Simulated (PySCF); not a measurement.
# C7H3N: a tour of settings, part 2 of 2

PySCF 2.14.0. Atoms count from 0.

### 6 Shielding tensors: OPBE/STO-3G

Job settings and geometry (Å):

```
{"job": {"kind": "nmr", "xc": "OPBE", "basis": "STO-3G", "pop": true, "scf": {"level_shift": 0.9, "max_cycle": 94}}, "charge": 0, "multiplicity": 1}
C      3.153739    -0.529459    -0.095787
C      1.975350     0.043260    -0.097898
C      0.854908     0.604787    -0.102994
C     -0.335852     1.187010    -0.111935
C     -1.522635     0.458771    -0.088345
C     -2.564658    -0.166866    -0.069695
C     -3.729272    -0.861097    -0.052244
N     -4.717900    -1.450710    -0.038540
H      3.254012    -1.602294    -0.072299
H      4.061389     0.051613    -0.117646
H     -0.423657     2.267656    -0.138660
```

Level: GIAO OPBE/STO-3G NMR shielding, non-relativistic, gas phase.

Output:

```text
final grid: 105568 points
cycle   1  E = -318.8350145850  dE =  1.720e+00  |g| = 8.059e-01  |ddm| = 5.284e+00
cycle   2  E = -319.0300138286  dE = -1.950e-01  |g| = 3.313e-01  |ddm| = 1.142e+00
cycle   3  E = -319.0509135959  dE = -2.090e-02  |g| = 1.817e-01  |ddm| = 2.768e-01
cycle   4  E = -319.0571590721  dE = -6.245e-03  |g| = 1.028e-01  |ddm| = 1.373e-01
cycle   5  E = -319.0593216006  dE = -2.163e-03  |g| = 5.329e-02  |ddm| = 7.172e-02
cycle   6  E = -319.0599038973  dE = -5.823e-04  |g| = 3.100e-02  |ddm| = 3.628e-02
cycle   7  E = -319.0601107396  dE = -2.068e-04  |g| = 1.948e-02  |ddm| = 2.112e-02
cycle   8  E = -319.0601899180  dE = -7.918e-05  |g| = 1.318e-02  |ddm| = 1.313e-02
cycle   9  E = -319.0602259603  dE = -3.604e-05  |g| = 9.370e-03  |ddm| = 8.340e-03
cycle  10  E = -319.0602465982  dE = -2.064e-05  |g| = 6.341e-03  |ddm| = 6.049e-03
cycle  11  E = -319.0602562283  dE = -9.630e-06  |g| = 4.763e-03  |ddm| = 4.102e-03
cycle  12  E = -319.0602615285  dE = -5.300e-06  |g| = 3.655e-03  |ddm| = 2.919e-03
cycle  13  E = -319.0602646844  dE = -3.156e-06  |g| = 2.859e-03  |ddm| = 2.206e-03
cycle  14  E = -319.0602665107  dE = -1.826e-06  |g| = 2.287e-03  |ddm| = 1.620e-03
cycle  15  E = -319.0602677734  dE = -1.263e-06  |g| = 1.862e-03  |ddm| = 1.262e-03
cycle  16  E = -319.0602686136  dE = -8.402e-07  |g| = 1.548e-03  |ddm| = 1.018e-03
cycle  17  E = -319.0602691808  dE = -5.672e-07  |g| = 1.296e-03  |ddm| = 8.155e-04
cycle  18  E = -319.0602695895  dE = -4.087e-07  |g| = 1.093e-03  |ddm| = 6.784e-04
cycle  19  E = -319.0602698642  dE = -2.747e-07  |g| = 9.530e-04  |ddm| = 5.592e-04
cycle  20  E = -319.0602700694  dE = -2.052e-07  |g| = 8.253e-04  |ddm| = 4.662e-04
cycle  21  E = -319.0602702235  dE = -1.541e-07  |g| = 7.128e-04  |ddm| = 3.963e-04
cycle  22  E = -319.0602703355  dE = -1.120e-07  |g| = 6.222e-04  |ddm| = 3.350e-04
cycle  23  E = -319.0602704207  dE = -8.525e-08  |g| = 5.431e-04  |ddm| = 2.902e-04
cycle  24  E = -319.0602704814  dE = -6.071e-08  |g| = 4.810e-04  |ddm| = 2.465e-04
cycle  25  E = -319.0602705279  dE = -4.652e-08  |g| = 4.258e-04  |ddm| = 2.087e-04
cycle  26  E = -319.0602705666  dE = -3.867e-08  |g| = 3.732e-04  |ddm| = 1.956e-04
cycle  27  E = -319.0602705942  dE = -2.765e-08  |g| = 3.247e-04  |ddm| = 1.573e-04
cycle  28  E = -319.0602706169  dE = -2.264e-08  |g| = 2.863e-04  |ddm| = 1.535e-04
cycle  29  E = -319.0602706327  dE = -1.585e-08  |g| = 2.515e-04  |ddm| = 1.184e-04
cycle  30  E = -319.0602706447  dE = -1.191e-08  |g| = 2.229e-04  |ddm| = 1.030e-04
cycle  31  E = -319.0602706537  dE = -9.097e-09  |g| = 1.971e-04  |ddm| = 8.710e-05
cycle  32  E = -319.0602706608  dE = -7.027e-09  |g| = 1.749e-04  |ddm| = 7.577e-05
cycle  33  E = -319.0602706667  dE = -5.885e-09  |g| = 1.517e-04  |ddm| = 6.984e-05
cycle  34  E = -319.0602706709  dE = -4.254e-09  |g| = 1.357e-04  |ddm| = 5.960e-05
cycle  35  E = -319.0602706741  dE = -3.193e-09  |g| = 1.213e-04  |ddm| = 5.004e-05
cycle  36  E = -319.0602706766  dE = -2.500e-09  |g| = 1.084e-04  |ddm| = 4.373e-05
cycle  37  E = -319.0602706786  dE = -1.978e-09  |g| = 9.677e-05  |ddm| = 3.860e-05
cycle  38  E = -319.0602706801  dE = -1.564e-09  |g| = 8.628e-05  |ddm| = 3.383e-05
cycle  39  E = -319.0602706814  dE = -1.274e-09  |g| = 7.651e-05  |ddm| = 3.075e-05
cycle  40  E = -319.0602706824  dE = -1.001e-09  |g| = 6.796e-05  |ddm| = 2.716e-05
cycle  41  E = -319.0602706832  dE = -7.923e-10  |g| = 6.002e-05  |ddm| = 2.390e-05
cycle  42  E = -319.0602706838  dE = -6.044e-10  |g| = 5.330e-05  |ddm| = 2.093e-05
cycle  43  E = -319.0602706843  dE = -4.766e-10  |g| = 4.734e-05  |ddm| = 1.855e-05
cycle  44  E = -319.0602706847  dE = -3.749e-10  |g| = 4.203e-05  |ddm| = 1.642e-05
cycle  45  E = -319.0602706850  dE = -2.951e-10  |g| = 3.718e-05  |ddm| = 1.442e-05
cycle  46  E = -319.0602706852  dE = -2.250e-10  |g| = 3.311e-05  |ddm| = 1.266e-05
cycle  47  E = -319.0602706854  dE = -1.792e-10  |g| = 2.943e-05  |ddm| = 1.116e-05
level shift removed, Fock matrix diagonalised once more
converged SCF energy = -319.0602706854

GIAO shielding tensors (ppm)
atom      isotropic    diamagn.    paramagn.     s11        s22        s33       span
  0 C      141.269     253.276    -112.007     91.114    118.967    213.725    122.611
  1 C       96.683     265.310    -168.627     85.635     88.884    115.531     29.896
  2 C       81.702     264.739    -183.037     42.459     74.683    127.962     85.503
  3 C      155.466     252.071     -96.605    115.822    144.895    205.681     89.859
  4 C      172.146     263.926     -91.780    108.651    122.922    284.866    176.215
  5 C      162.976     264.607    -101.630    133.986    144.289    210.655     76.669
  6 C      150.569     265.786    -115.217     84.307     84.796    282.604    198.297
  7 N       62.583     319.087    -256.504    -51.508    -47.909    287.167    338.676
  8 H       27.179      31.015      -3.835     25.913     26.257     29.368      3.454
  9 H       27.201      28.757      -1.556     25.938     25.997     29.667      3.730
 10 H       27.334      27.823      -0.489     23.753     27.147     31.101      7.349
```

Run time: 13 s. Hardware: 1 thread of Intel Xeon Platinum 8488C, shared host.

A normal end doesn't make this result sound: the basis STO-3G is minimal. Its shieldings differ from those of step 3 (BP86/pcSseg-1) by up to 122 ppm (N7).

### 7 Outcome

This closing draws on all 2 parts.

```
                                                              quantity                                             value
                          largest coupling of the table (PBE/def2-SVP)                           1J(C,C) C4–C5, 433.0 Hz
                                13C shifts against TMS (BP86/pcSseg-1)  195.1, 175.6, 111.7, 108.6, 93.9, 83.1, 77.9 ppm
1H shifts against TMS (BP86/pcSseg-1, means over atoms taken as alike)                                    6.04, 6.04 ppm
                                15N shifts against NH3 (BP86/pcSseg-1)                                         324.8 ppm
                                       lowest singlet (PBE0/def2-SVPD)                       3.73 eV (332 nm), f = 0.000
                              brightest single state of those computed                       state 3, 4.42 eV, f = 0.765
                                                        lowest triplet                                           2.06 eV
                                         property runs in this session   5, of which 1 failed and 1 gave unsound results
```

In words: Single values in the summary come from the first sound run of each kind (PBE/def2-SVP; BP86/pcSseg-1; PBE0/def2-SVPD), which need not be the best level. In the run at PBE/def2-SVP, the largest coupling of the table is C4–C5, 433.0 Hz, of which the Fermi-contact term gives 430.0 Hz. At BP86/pcSseg-1: The largest span, 486 ppm, is at N7, where the paramagnetic term is -403 ppm. The first singlet state (HOMO−1→LUMO 0.89, HOMO−2→LUMO 0.10) lies at 3.73 eV and is dark; of the 12 states computed, the strongest absorption comes from state 3 at 4.42 eV. The lowest triplet lies 1.68 eV below the lowest singlet. Couplings from bases without tight functions are rough.
